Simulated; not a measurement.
# H2O3 (SMILES OOO) at B3LYP/6-31G(d) (spherical functions)

Aim: the electronic atomisation energy of H2O3 at B3LYP/6-31G* (spherical functions), from 3 runs. 

Program for the calculation: unnamed code.

27 further runs of the same task are left out: 27 set aside as unsound or not needed.

### Step 1. Starting point

The species is H2O3 (5 atoms), meant as a singlet with charge 0. SMILES: `OOO`. Geometry: relaxed at PBE0-D4/def2-TZVP. This is a higher conformer, about 11 kJ/mol above the lowest found by a separate search.

Bond lengths: O1–O2 1.403 Å, O2–O3 1.403 Å, O1–H4 0.968 Å, O3–H5 0.968 Å. Angles: O1–O2–O3 108.0°, O2–O1–H4 102.8°, O2–O3–H5 102.8°.

### Step 2. A single-point energy at B3LYP/6-31G(d) (spherical functions)

input.yaml

```yaml
crystal:
  periodic: [false, false, false]
  atoms:
    - {symbol: O, position_ang: [-0.968320, -0.699970, -0.146130]}
    - {symbol: O, position_ang: [-0.133650, -0.043580, 0.770240]}
    - {symbol: O, position_ang: [1.173090, -0.066850, 0.261080]}
    - {symbol: H, position_ang: [-1.310410, 0.028200, -0.685190]}
    - {symbol: H, position_ang: [1.239280, 0.782200, -0.199990]}
basis:
  gaussian:
    orbitals: 6-31G_st_-spherical.json
hamiltonian:
  xc: {name: B3LYP}
accuracy: high
output: {orbitals: {seedname: orbitals}}
```

The basis set 6-31G* is read from a file made from the Basis Set Exchange's data (not shown).

The run is started by

```bash
$ dft run input.yaml --threads 1 --pin off --max-ram 3480MiB --events-out events.jsonl --progress --plain --runs-dir runs
```

Output:

```text
Warning: RAYON_NUM_THREADS=1 ignored (pool sized by the plan → 1); use --threads N
Functional definition: B3LYP
  name "B3LYP"
  parameter a0 = 0.2
  parameter ax = 0.72
  parameter ac = 0.81
  exchange = (1 - a0 - ax)*slater_x + ax*b88_x + a0*exact_x
  correlation = (1 - ac)*vwn_rpa_c + ac*lyp_c
953 factors; integrals over basis functions are off by at most 2.6e-9 eV
mean field evaluation 1: about -6165.0720 eV, gradient 4.1e1 eV
mean field evaluation 2: about -6162.0275 eV, gradient 5.9e1 eV
mean field evaluation 4: about -6167.9172 eV, gradient 2.2e0 eV
mean field evaluation 8: about -6167.9211 eV, gradient 2.4e-2 eV
mean field evaluation 16: about -6167.9211 eV, gradient 1.5e-6 eV
mean field -6167.92105465 eV, -226.6669179914 hartree, gradient 3.4e-8 eV, S^2 0.000000; 0 other end points of the search recorded, 0 dependent functions left out
reference -6167.92107679 eV, -226.6669188049 hartree; 13, 13 occupied and 33, 33 virtual orbitals, 953 factors
Total energy: -6167.92107679 eV, -226.6669188049 hartree
```

It took 1.9 s on 1 thread of Arm Neoverse V1, shared host; peak memory 0.11 GiB.

### Step 3. The H atom, same level

input.yaml

```yaml
crystal:
  periodic: [false, false, false]
  atoms:
    - {symbol: H, position_ang: [0.000000, 0.000000, 0.000000]}
basis:
  gaussian: {orbitals: "6-31G*"}
magnetization: {spin_polarized: true, initial_magnetization: 1}
accuracy: high
hamiltonian: {xc: {name: B3LYP}}
```

Run the same way, it converges to -0.50027 Eh (log not shown).

### Step 4. The O atom

run.yaml

```yaml
crystal:
  periodic: [false, false, false]
  atoms:
    - {symbol: O, position_ang: [0.000000, 0.000000, 0.000000]}
basis:
  gaussian: {orbitals: 6-31G_st_-spherical.json}
magnetization: {spin_polarized: true, initial_magnetization: 2}
hamiltonian: {xc: {name: B3LYP}}
accuracy: high
```

The basis set 6-31G* is read from a file made from the Basis Set Exchange's data (not shown).

Run the same way, it converges to -75.05940 Eh (log not shown).

### Step 5. Summary of results

At B3LYP/6-31G* (spherical functions):

| quantity | value |
| --- | --- |
| molecule: total energy | -226.66692 Eh |
| molecule: HOMO energy | -7.91 eV |
| molecule: LUMO energy | 0.57 eV |
| molecule: HOMO–LUMO gap | 8.49 eV |
| H atom: total energy | -0.50027 Eh |
| H atom: ⟨S²⟩ | 0.750 |
| O atom: total energy | -75.05940 Eh |
| O atom: ⟨S²⟩ | 2.002 |
| electronic atomisation energy | 13.284 eV |

In words: Taking the molecule apart into free atoms costs 13.28 eV (1282 kJ/mol), before zero-point energy and without spin-orbit coupling.
